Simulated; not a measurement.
**SiC: how the settings move a single-point run**

How sensitive is a single-point run of SiC to its settings? A reference run comes first, then six runs with altered input. The cell is built on a prototype (rocksalt) and needn't be the phase found in nature.

Method: reference: DFT, PBE, plane waves, PAW.

6 further runs of the same task are left out: 1 for a known fault of the program, 5 that didn't finish.

## 1. Starting point

It takes space group Fm-3m (No. 225, cubic). Conventional cell: a = 4.028 Å, b = 4.028 Å, c = 4.028 Å, α = 90.00°, β = 90.00°, γ = 90.00°. Si (site symmetry m-3m) has 6 C at 2.01 Å as nearest neighbours. C (site symmetry m-3m) is surrounded by 6 Si at 2.01 Å.

Coordinates:

```
CELL_PARAMETERS angstrom
0.00000 2.01387 2.01387
2.01387 0.00000 2.01387
2.01387 2.01387 0.00000
ATOMIC_POSITIONS crystal
Si 0.00000 0.00000 0.00000
C 0.50000 0.50000 0.50000
```

## 2. Reference

input.yaml

```yaml
crystal:
  lattice:
    - [0.0, 2.0138687949, 2.0138687949]
    - [2.0138687949, 0.0, 2.0138687949]
    - [2.0138687949, 2.0138687949, 0.0]
  atoms:
    - { symbol: Si, position: [0.0, 0.0, 0.0] }
    - { symbol: C, position: [0.5, 0.5, 0.5] }
kpoints:
  mp_grid: { grid: [8, 8, 8] }
hamiltonian:
  xc: pbe
scf:
  occupations: { method: fermi_dirac, width: 0.02 }
  n_extra_bands: 4
output:
  forces: true
  stress: true
  eigenvalues: true
```

On the command line:

```sh
$ dft run input.yaml --threads 4 --pin off --max-ram 3686MiB --backend cpu --events-out ev --progress --plain --runs-dir out
```

What it wrote:

```text
Warning: RAYON_NUM_THREADS=4 ignored (pool sized by the plan → 4); use --threads N
scf.n_extra_bands = 4 over 4 filled bands (N_el = 8.0): the run solves 8 bands
Engine: dft, aarch64-unknown-linux-gnu
Pseudopotentials: kind: paw
Pseudopotential: Si, paw, valence charge 4, recommended cutoff 420 eV (normal), Si.paw
Pseudopotential: C, paw, valence charge 4, recommended cutoff 420 eV (normal), C.paw
Functional definition: PBE
  parameter kappa = 0.804
  parameter beta = 0.06672455060314922
  exchange = pbe_x(kappa = kappa, mu = beta*pi^2/3)
  correlation = pbe_c(beta = beta)
Crystal: 2 atoms, lattice volume = 16.335 Å³
Basis set: ecut = 420 eV, 331 PW (Γ), exchange–correlation on 40×40×40 points (8 copies of the dense FFT grid, shifted against one another)
Bands: 8, of which v1, the nominal top of the filled ones, is band 4 counted from 1 (3 counted from 0)
Symmetry: 48 space group operations
Space group: Fm-3m (ITA 225), of the structure as read, at distance tolerance 2.5e-5 Å
k-points: 29 of 512
Non-local potential: Si, projectors of the file, l = 0: 2, l = 1: 2, l = 2: 2
Non-local potential: C, projectors of the file, l = 0: 2, l = 1: 2, l = 2: 1
PAW form: soft (Blöchl's): semilocal exchange-correlation on the pseudo side does not see the compensation charge
PAW one-centre angular grid: Si, 110 points (default); XC on 64 Gauss nodes
PAW one-centre angular grid: C, 110 points (default); XC on 64 Gauss nodes
Initial density: superposition of atomic densities (neutral atoms: chi_scale 0, normalization atom), corrected by the library's trained network
Initial wavefunctions: pseudopotential atomic-orbital guess
Functional: x = pbe(κ = 0.804, μ = 0.2195149727645171), c = pbe(β = 0.06672455060314922)
SCF iter   1: F=—  HF=-885.678514 eV  |F-HF|=—  |Δ(HF+E_count)|=         —  Δρ=8.43e-3  dr2=1.27e-2  ethr=1.77e-3  ⟨swp⟩=5.8  Hψ=1767  notcnv=0
preconditioner: auto → none  [metal: Δε(μ)=0.012 eV  Ē_g=15.245 eV  σ=0.020 eV  W_gap=0.14  n_scr=0 (ndim 8)  ℏωp=26.0 eV  f_vac=0.000  D(μ)=0.90/eV (n_scr^D=14)]
SCF iter   2: F=—  HF=-885.675851 eV  |F-HF|=—  |Δ(HF+E_count)|=   2.66e-3  Δρ=3.87e-3  dr2=2.69e-3  ethr=1.59e-4  ⟨swp⟩=1.9  Hψ=506  notcnv=0
SCF iter   3: F=—  HF=-885.675187 eV  |F-HF|=—  |Δ(HF+E_count)|=   6.64e-4  Δρ=3.47e-4  dr2=1.99e-5  ethr=3.36e-5  ⟨swp⟩=2.7  Hψ=433  notcnv=0
SCF iter   4: F=—  HF=-885.675180 eV  |F-HF|=—  |Δ(HF+E_count)|=   7.00e-6  Δρ=4.32e-5  dr2=1.39e-7  ethr=2.49e-7  ⟨swp⟩=2.3  Hψ=344  notcnv=0
iter 5 did not close the SCF: its close was put off for the readings that it lacked (scf_convergence_deferred on its scf_iter line)
SCF iter   5: F=-885.675180 eV  HF=-885.675180 eV  |F-HF|=4.01e-10  |Δ(HF+E_count)|=   1.02e-7  Δρ=2.37e-6  dr2=3.50e-10  ethr=1.74e-9  ⟨swp⟩=2.2  Hψ=350  notcnv=0
SCF iter   6: F=-885.675180 eV  HF=-885.675180 eV  |F-HF|=1.33e-11  |Δ(HF+E_count)|=  7.30e-10  Δρ=3.16e-7  dr2=1.79e-11  ethr=4.37e-12  ⟨swp⟩=1.0  Hψ=703  notcnv=0
SCF 1 converged in 6 iterations: F = -885.675180 eV  dr2 = 1.79e-11
SCF converged after 6 iterations
Free energy (F): -885.675180 eV
Harris-Foulkes:  -885.675180 eV  (|F-HF|=1.33e-11)
Internal energy: -885.674421 eV  (E = F + TS)
E sigma→0 (E₀):  -885.674801 eV
Entropy (-TS):   -0.000758 eV (-0.379 meV/atom)
Fermi energy:    14.420271 eV
--- Per-component energies (eV) ---
  E_band       = 56.527237
  E_kinetic    = 140.561233
  E_local      = -52.058634  (includes V_loc(G=0)·N_el)
  E_nonlocal   = 49.813515
  E_hartree    = 19.352081
  E_xc         = -106.904782
  E_vxc        = -111.441025  (∫ρ·V_xc dr)
  E_paw        = -611.840112  (= ΣΔE_a)
  E_vpaw       = -9.051994  (= ΣTr[D̂ρ^β])
  E_aug_tail   = 0.000011  (compensation charges beyond the density's cutoff)
  E_ewald      = -324.597733
  E_smearing   = -0.000758  (= −TS)
  E_closure    = 0.000000  (closes the sum)
  Σ components = -885.675180   (vs F -885.675180, Δ=0.00e0)
--- Forces (eV/Å), atoms counted from 1 ---
  atom   1  Si    -0.00000000     0.00000000     0.00000000
  atom   2  C      0.00000000    -0.00000000    -0.00000000
  max |Σ_I F_I| component: 4.47e-30 eV/Å
--- Stress (GPa, compression-positive) ---
        6.090816       0.000000      -0.000000
        0.000000       6.090816       0.000000
       -0.000000      -0.000000       6.090816
  P = ⅓ Tr σ = 6.0908 GPa (60.908 kbar)
--- Band table (eV; the first three rows and the last of 29) ---
  k-point 0: bands = ["-4.2595", "14.3831", "14.3831", "14.3831", "22.1285", "23.3223", "23.3223", "23.3223"]
  k-point 1: bands = ["-3.8759", "12.4881", "14.1567", "14.1567", "22.0376", "23.6661", "23.6661", "23.6696"]
  k-point 2: bands = ["-2.7357", "8.8582", "13.7226", "13.7226", "21.0677", "21.7988", "21.7988", "25.0964"]
  k-point 28: bands = ["3.4556", "6.3584", "6.3584", "7.2213", "19.1228", "22.4613", "24.2129", "24.2129"]
```

Wall time 0.27 s (4 threads of an Arm CPU, shared host); peak memory 0.23 GiB.

## 3. Variant: xc_grid 1

input.yaml: that of step 2 with these lines changed.

```diff
@@ -19 +19,3 @@
   eigenvalues: true
+basis:
+  xc_grid: 1
```

On the command line:

```sh
$ dft run input.yaml --threads 4 --pin off --max-ram 3686MiB --backend cpu --events-out ev --progress --plain --runs-dir out
```

What it wrote:

```text
Warning: RAYON_NUM_THREADS=4 ignored (pool sized by the plan → 4); use --threads N
scf.n_extra_bands = 4 over 4 filled bands (N_el = 8.0): the run solves 8 bands
[... 9 set-up lines as earlier in the session ...]
Crystal: 2 atoms, lattice volume = 16.335 Å³
Basis set: ecut = 420 eV, 331 PW (Γ)
Bands: 8, of which v1, the nominal top of the filled ones, is band 4 counted from 1 (3 counted from 0)
[... 2 set-up lines as earlier in the session ...]
k-points: 29 of 512
[... 8 set-up lines as earlier in the session ...]
SCF iter   1: F=—  HF=-885.678548 eV  |F-HF|=—  |Δ(HF+E_count)|=         —  Δρ=8.43e-3  dr2=1.27e-2  ethr=1.77e-3  ⟨swp⟩=5.8  Hψ=1767  notcnv=0
preconditioner: auto → none  [metal: Δε(μ)=0.012 eV  Ē_g=15.245 eV  σ=0.020 eV  W_gap=0.14  n_scr=0 (ndim 8)  ℏωp=26.0 eV  f_vac=0.000  D(μ)=0.90/eV (n_scr^D=14)]
SCF iter   2: F=—  HF=-885.675887 eV  |F-HF|=—  |Δ(HF+E_count)|=   2.66e-3  Δρ=3.87e-3  dr2=2.69e-3  ethr=1.59e-4  ⟨swp⟩=1.9  Hψ=506  notcnv=0
SCF iter   3: F=—  HF=-885.675222 eV  |F-HF|=—  |Δ(HF+E_count)|=   6.65e-4  Δρ=3.47e-4  dr2=1.99e-5  ethr=3.36e-5  ⟨swp⟩=2.7  Hψ=433  notcnv=0
SCF iter   4: F=—  HF=-885.675218 eV  |F-HF|=—  |Δ(HF+E_count)|=   4.28e-6  Δρ=4.34e-5  dr2=1.41e-7  ethr=2.49e-7  ⟨swp⟩=2.3  Hψ=344  notcnv=0
iter 5 did not close the SCF: its close was put off for the readings that it lacked (scf_convergence_deferred on its scf_iter line)
SCF iter   5: F=-885.675218 eV  HF=-885.675218 eV  |F-HF|=3.98e-10  |Δ(HF+E_count)|=   1.02e-7  Δρ=2.35e-6  dr2=3.41e-10  ethr=1.76e-9  ⟨swp⟩=2.2  Hψ=349  notcnv=0
SCF iter   6: F=-885.675218 eV  HF=-885.675218 eV  |F-HF|=1.25e-11  |Δ(HF+E_count)|=  4.08e-10  Δρ=3.07e-7  dr2=1.69e-11  ethr=4.26e-12  ⟨swp⟩=1.0  Hψ=708  notcnv=0
SCF 1 converged in 6 iterations: F = -885.675218 eV  dr2 = 1.69e-11
SCF converged after 6 iterations
Free energy (F): -885.675218 eV
Harris-Foulkes:  -885.675218 eV  (|F-HF|=1.25e-11)
Internal energy: -885.674460 eV  (E = F + TS)
E sigma→0 (E₀):  -885.674839 eV
Entropy (-TS):   -0.000758 eV (-0.379 meV/atom)
Fermi energy:    14.420287 eV
--- Per-component energies (eV) ---
  E_band       = 56.527322
  E_kinetic    = 140.561203
  E_local      = -52.058550  (includes V_loc(G=0)·N_el)
  E_nonlocal   = 49.813409
  E_hartree    = 19.352108
  E_xc         = -106.904804
  E_vxc        = -111.440948  (∫ρ·V_xc dr)
  E_paw        = -611.840106  (= ΣΔE_a)
  E_vpaw       = -9.051992  (= ΣTr[D̂ρ^β])
  E_aug_tail   = 0.000011  (compensation charges beyond the density's cutoff)
  E_ewald      = -324.597733
  E_smearing   = -0.000758  (= −TS)
  E_closure    = 0.000000  (closes the sum)
  Σ components = -885.675218   (vs F -885.675218, Δ=0.00e0)
--- Forces (eV/Å), atoms counted from 1 ---
  atom   1  Si    -0.00000000     0.00000000     0.00000000
  atom   2  C      0.00000000     0.00000000     0.00000000
  max |Σ_I F_I| component: 3.78e-30 eV/Å
--- Stress (GPa, compression-positive) ---
        6.091799       0.000000      -0.000000
        0.000000       6.091799       0.000000
       -0.000000      -0.000000       6.091799
  P = ⅓ Tr σ = 6.0918 GPa (60.918 kbar)
--- Band table (eV; the first three rows and the last of 29) ---
  k-point 0: bands = ["-4.2595", "14.3831", "14.3831", "14.3831", "22.1285", "23.3223", "23.3223", "23.3223"]
  k-point 1: bands = ["-3.8759", "12.4881", "14.1567", "14.1567", "22.0376", "23.6661", "23.6661", "23.6696"]
  k-point 2: bands = ["-2.7357", "8.8582", "13.7227", "13.7227", "21.0677", "21.7988", "21.7988", "25.0964"]
  k-point 28: bands = ["3.4557", "6.3584", "6.3584", "7.2213", "19.1228", "22.4613", "24.2129", "24.2129"]
```

Wall time 0.22 s (4 threads of an Arm CPU, shared host); peak memory 0.23 GiB.

Changing the numerical grids leaves the energy as it was (0.0 meV/atom).

## 4. Changing settings: mp_grid.grid [3, 3, 3]

input.yaml: that of step 2 with these lines changed.

```diff
@@ -9,3 +9,3 @@
 kpoints:
-  mp_grid: { grid: [8, 8, 8] }
+  mp_grid: { grid: [3, 3, 3] }
 hamiltonian:
```

On the command line:

```sh
$ dft run input.yaml --threads 4 --pin off --max-ram 3686MiB --backend cpu --events-out ev --progress --plain --runs-dir out
```

What it wrote:

```text
Warning: RAYON_NUM_THREADS=4 ignored (pool sized by the plan → 4); use --threads N
scf.n_extra_bands = 4 over 4 filled bands (N_el = 8.0): the run solves 8 bands
[... 9 set-up lines as earlier in the session ...]
Crystal: 2 atoms, lattice volume = 16.335 Å³
Basis set: ecut = 420 eV, 331 PW (Γ), exchange–correlation on 40×40×40 points (8 copies of the dense FFT grid, shifted against one another)
Bands: 8, of which v1, the nominal top of the filled ones, is band 4 counted from 1 (3 counted from 0)
[... 2 set-up lines as earlier in the session ...]
k-points: 4 of 27
[... 8 set-up lines as earlier in the session ...]
SCF iter   1: F=—  HF=-884.709481 eV  |F-HF|=—  |Δ(HF+E_count)|=         —  Δρ=3.01e-2  dr2=1.65e-1  ethr=1.77e-3  ⟨swp⟩=6.0  Hψ=255  notcnv=0
preconditioner: auto → none  [insulator: Δε(μ)=0.732 eV  Ē_g=15.169 eV  σ=0.020 eV  W_gap=1.00  n_scr=0 (ndim 8)  ℏωp=26.0 eV  f_vac=0.000  D(μ)=0.00/eV (n_scr^D=0)  ε∞_Penn≈3.9]
SCF iter   2: F=—  HF=-884.654257 eV  |F-HF|=—  |Δ(HF+E_count)|=   5.52e-2  Δρ=6.22e-3  dr2=3.65e-3  ethr=1.77e-3  ⟨swp⟩=2.5  Hψ=86  notcnv=0
SCF iter   3: F=—  HF=-884.653557 eV  |F-HF|=—  |Δ(HF+E_count)|=   7.00e-4  Δρ=2.37e-3  dr2=3.75e-4  ethr=4.56e-5  ⟨swp⟩=2.2  Hψ=59  notcnv=0
SCF iter   4: F=—  HF=-884.653681 eV  |F-HF|=—  |Δ(HF+E_count)|=   1.23e-4  Δρ=1.01e-4  dr2=1.21e-6  ethr=4.69e-6  ⟨swp⟩=1.5  Hψ=36  notcnv=0
SCF iter   5: F=—  HF=-884.653678 eV  |F-HF|=—  |Δ(HF+E_count)|=   2.27e-6  Δρ=1.16e-5  dr2=8.26e-9  ethr=1.51e-8  ⟨swp⟩=2.2  Hψ=48  notcnv=0
SCF iter   6: F=-884.653678 eV  HF=-884.653678 eV  |F-HF|=9.47e-11  |Δ(HF+E_count)|=   6.00e-9  Δρ=1.16e-6  dr2=5.71e-11  ethr=1.03e-10  ⟨swp⟩=1.5  Hψ=104  notcnv=0
SCF 1 converged in 6 iterations: F = -884.653678 eV  dr2 = 5.71e-11
SCF converged after 6 iterations
Free energy (F): -884.653678 eV
Harris-Foulkes:  -884.653678 eV  (|F-HF|=9.47e-11)
Internal energy: -884.653669 eV  (E = F + TS)
E sigma→0 (E₀):  -884.653674 eV
Entropy (-TS):   -0.000009 eV (-0.005 meV/atom)
Fermi energy:    14.809471 eV
--- Per-component energies (eV) ---
  E_band       = 58.702480
  E_kinetic    = 143.747971
  E_local      = -53.836565  (includes V_loc(G=0)·N_el)
  E_nonlocal   = 48.273438
  E_hartree    = 20.625269
  E_xc         = -106.549325
  E_vxc        = -111.076152  (∫ρ·V_xc dr)
  E_paw        = -612.316736  (= ΣΔE_a)
  E_vpaw       = -9.656772  (= ΣTr[D̂ρ^β])
  E_aug_tail   = 0.000011  (compensation charges beyond the density's cutoff)
  E_ewald      = -324.597733
  E_smearing   = -0.000009  (= −TS)
  E_closure    = -0.000000  (closes the sum)
  Σ components = -884.653678   (vs F -884.653678, Δ=0.00e0)
--- Forces (eV/Å), atoms counted from 1 ---
  atom   1  Si    -0.00000000     0.00000000    -0.00000000
  atom   2  C      0.00000000    -0.00000000     0.00000000
  max |Σ_I F_I| component: 2.99e-30 eV/Å
--- Stress (GPa, compression-positive) ---
        2.773267       0.000000       0.000000
        0.000000       2.773267       0.000000
       -0.000000      -0.000000       2.773267
  P = ⅓ Tr σ = 2.7733 GPa (27.733 kbar)
--- Band table (eV) ---
  k-point 0: bands = ["-4.1692", "14.6247", "14.6247", "14.6247", "22.3513", "23.3115", "23.3115", "23.3115"]
  k-point 1: bands = ["-1.4716", "6.5020", "13.7167", "13.7167", "20.6443", "20.6443", "20.7916", "24.7971"]
  k-point 2: bands = ["-0.5904", "8.9192", "10.9217", "10.9217", "15.0081", "17.8102", "27.9715", "28.2579"]
  k-point 3: bands = ["2.4993", "5.6118", "6.2527", "11.6391", "16.4815", "23.6825", "24.4687", "26.9964"]
```

It took 0.21 s on 4 threads of an Arm CPU, shared host; peak memory 0.24 GiB.

Changing the k-point mesh moves the energy by +510.8 meV/atom, and the pressure goes from 6.1 to 2.8 GPa and a gap of 0.38 eV opens on the mesh. Sampling errors of the energy have no fixed sign. A gap read on a mesh depends on which points the mesh holds, and a coarse mesh shifts the density too.

## 5. Variant: pseudopotentials.kind nc

input.yaml: that of step 2 with these lines changed.

```diff
@@ -12,2 +12,3 @@
   xc: pbe
+  pseudopotentials: { kind: nc }
 scf:
```

On the command line:

```sh
$ dft run input.yaml --threads 4 --pin off --max-ram 3686MiB --backend cpu --events-out ev --progress --plain --runs-dir out
```

What it wrote:

```text
Warning: RAYON_NUM_THREADS=4 ignored (pool sized by the plan → 4); use --threads N
scf.n_extra_bands = 4 over 4 filled bands (N_el = 8.0): the run solves 8 bands
[... 1 set-up line as earlier in the session ...]
Pseudopotentials: kind: nc
Pseudopotential: Si, nc, valence charge 4, recommended cutoff 489.804952 eV (normal), Si.nc.paw
Pseudopotential: C, nc, valence charge 4, recommended cutoff 1115.666836 eV (normal), C.nc.paw
[... 5 set-up lines as earlier in the session ...]
Crystal: 2 atoms, lattice volume = 16.335 Å³
Basis set: ecut = 1115.666836 eV, 1411 PW (Γ), exchange–correlation on 64×64×64 points (8 copies of the dense FFT grid, shifted against one another)
Bands: 8, of which v1, the nominal top of the filled ones, is band 4 counted from 1 (3 counted from 0)
[... 2 set-up lines as earlier in the session ...]
k-points: 29 of 512
[... 1 set-up line as earlier in the session ...]
Non-local potential: C, projectors of the file, l = 0: 2, l = 1: 2
Initial density: superposition of atomic densities (chi_scale 0.1, normalization cell, long waves kept (reshape's long-wave potential 0.00 eV rms))
[... 2 set-up lines as earlier in the session ...]
SCF iter   1: F=—  HF=-279.256341 eV  |F-HF|=—  |Δ(HF+E_count)|=         —  Δρ=1.41e-1  dr2=3.68e0  ethr=3.10e-3  ⟨swp⟩=6.1  Hψ=2076  notcnv=0
preconditioner: auto → none  [insulator: Δε(μ)=0.684 eV  Ē_g=15.660 eV  σ=0.020 eV  W_gap=1.00  n_scr=0 (ndim 8)  ℏωp=26.0 eV  f_vac=0.000  D(μ)=0.00/eV (n_scr^D=0)  ε∞_Penn≈3.8]
SCF iter   2: F=—  HF=-278.112959 eV  |F-HF|=—  |Δ(HF+E_count)|=    1.14e0  Δρ=4.02e-2  dr2=1.54e-1  ethr=3.10e-3  ⟨swp⟩=3.1  Hψ=800  notcnv=0
SCF iter   3: F=—  HF=-278.078918 eV  |F-HF|=—  |Δ(HF+E_count)|=   3.40e-2  Δρ=1.56e-2  dr2=1.60e-2  ethr=1.92e-3  ⟨swp⟩=2.7  Hψ=449  notcnv=0
SCF iter   4: F=—  HF=-278.081449 eV  |F-HF|=—  |Δ(HF+E_count)|=   2.53e-3  Δρ=1.02e-3  dr2=1.20e-4  ethr=2.00e-4  ⟨swp⟩=2.0  Hψ=346  notcnv=0
SCF iter   5: F=—  HF=-278.081411 eV  |F-HF|=—  |Δ(HF+E_count)|=   3.76e-5  Δρ=1.99e-4  dr2=4.30e-6  ethr=1.50e-6  ⟨swp⟩=2.2  Hψ=334  notcnv=0
SCF iter   6: F=—  HF=-278.081412 eV  |F-HF|=—  |Δ(HF+E_count)|=   8.40e-7  Δρ=3.22e-5  dr2=1.14e-7  ethr=5.38e-8  ⟨swp⟩=2.2  Hψ=338  notcnv=0
SCF iter   7: F=-278.081412 eV  HF=-278.081412 eV  |F-HF|=6.34e-11  |Δ(HF+E_count)|=   2.32e-8  Δρ=1.23e-6  dr2=1.64e-10  ethr=1.25e-9  ⟨swp⟩=5.1  Hψ=947  notcnv=0
SCF 1 converged in 7 iterations: F = -278.081412 eV  dr2 = 1.64e-10
SCF converged after 7 iterations
Free energy (F): -278.081412 eV
Harris-Foulkes:  -278.081412 eV  (|F-HF|=6.34e-11)
Internal energy: -278.080659 eV  (E = F + TS)
E sigma→0 (E₀):  -278.081035 eV
Entropy (-TS):   -0.000753 eV (-0.377 meV/atom)
Fermi energy:    14.454145 eV
--- Per-component energies (eV) ---
  E_band       = 56.748368
  E_kinetic    = 165.978677
  E_local      = -52.673945  (includes V_loc(G=0)·N_el)
  E_nonlocal   = 18.530737
  E_hartree    = 19.196395
  E_xc         = -104.514790
  E_vxc        = -113.479854  (∫ρ·V_xc dr)
  E_ewald      = -324.597733
  E_smearing   = -0.000753  (= −TS)
  E_closure    = 0.000000  (closes the sum)
  Σ components = -278.081412   (vs F -278.081412, Δ=0.00e0)
--- Forces (eV/Å), atoms counted from 1 ---
  atom   1  Si    -0.00000000    -0.00000000    -0.00000000
  atom   2  C      0.00000000    -0.00000000     0.00000000
  max |Σ_I F_I| component: 8.12e-30 eV/Å
--- Stress (GPa, compression-positive) ---
        6.489639       0.000000      -0.000000
       -0.000000       6.489639      -0.000000
        0.000000       0.000000       6.489639
  P = ⅓ Tr σ = 6.4896 GPa (64.896 kbar)
--- Band table (eV; the first three rows and the last of 29) ---
  k-point 0: bands = ["-4.2392", "14.4195", "14.4195", "14.4195", "22.1650", "23.3471", "23.3471", "23.3471"]
  k-point 1: bands = ["-3.8555", "12.5216", "14.1917", "14.1917", "22.0690", "23.6931", "23.6931", "23.7011"]
  k-point 2: bands = ["-2.7153", "8.8881", "13.7559", "13.7559", "21.0986", "21.8296", "21.8296", "25.1289"]
  k-point 28: bands = ["3.4789", "6.3848", "6.3848", "7.2509", "19.1529", "22.4960", "24.2429", "24.2429"]
```

Wall time 0.36 s (4 threads of an Arm CPU, shared host); peak memory 0.24 GiB.

Total energies don't compare across a change of potentials; the pressure goes from 6.1 to 6.5 GPa. The two sets of potentials agree on what can be compared.

[end of part 1 of 2]
